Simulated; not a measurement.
# BaAuO2: the cost of one run

Program: an electronic-structure code. Level of theory: DFT PBE, scalar-relativistic, plane waves, PAW. These are calculated values, not measurements.

**1. The starting structure**

The structure is tetragonal, space group P4/mmm (No. 123). Conventional cell: a = 4.341 Å, b = 4.341 Å, c = 3.767 Å, α = 90.00°, β = 90.00°, γ = 90.00°. Ba (site symmetry 4/mmm) is surrounded by 8 O at 2.87 Å. Around Au (site symmetry 4/mmm) lie 4 O at 2.17 Å. O (site symmetry mmm) is surrounded by 2 Au at 2.17 Å and 4 Ba at 2.87 Å.

Coordinates:

```cif
data_structure
_symmetry_space_group_name_H-M 'P4/mmm'
_symmetry_Int_Tables_number 123
_cell_length_a 4.3406
_cell_length_b 4.3406
_cell_length_c 3.7668
_cell_angle_alpha 90.000
_cell_angle_beta 90.000
_cell_angle_gamma 90.000
_cell_volume 70.97
loop_
_atom_site_label
_atom_site_type_symbol
_atom_site_symmetry_multiplicity
_atom_site_Wyckoff_symbol
_atom_site_fract_x
_atom_site_fract_y
_atom_site_fract_z
_atom_site_occupancy
Ba1 Ba 1 d 0.50000 0.50000 0.50000 1
Au1 Au 1 a 0.00000 0.00000 0.00000 1
O1 O 2 f 0.50000 0.00000 0.00000 1
```

The structure comes from the Materials Project (structure only).

**2. Random moves and strain, cell strained**

Against the listed cell: strain xx, yy, zz, yz, xz, xy = +4.5, +4.8, +5.4, -0.3, +0.1, -0.1 %; atoms moved by 0.06 Å root mean square, at most 0.08 Å.

input.yaml reads:

```yaml
crystal:
  lattice:
    - [4.536619896, -0.0053389872, 0.0047312976]
    - [-0.0053389872, 4.5468638064, -0.012370824]
    - [0.0041058044, -0.01073536, 3.9695594672]
  atoms:
    - { symbol: Ba, position: [0.506363117, 0.4903700837, 0.5036211175] }
    - { symbol: Au, position: [-0.005236555, 0.0002073427, -0.0150658664] }
    - { symbol: O, position: [0.4983758155, -0.0014237532, -0.0071838299] }
    - { symbol: O, position: [0.0004999263, 0.5108463268, 0.0186285787] }
basis:
  ecutwfc: 420
kpoints:
  mp_grid: { grid: [8, 8, 10] }
hamiltonian:
  xc: pbe
scf:
  occupations: { method: gaussian, width: 0.1 }
output:
  forces: true
  stress: true
  eigenvalues: true
  write_density: true
  write_potential: true
  elf: true
  volumetric_format: npy
```

The run is started by

```console
> dft run input.yaml --threads 1 --pin off --max-ram 1331MiB --backend cpu --events-out ev --progress --plain --runs-dir out
```

**Question.** How long does this run take on 1 thread of an x86-64 CPU, shared host, and how much memory does it need?

About 2.5 min, with a peak of 0.74 GiB.
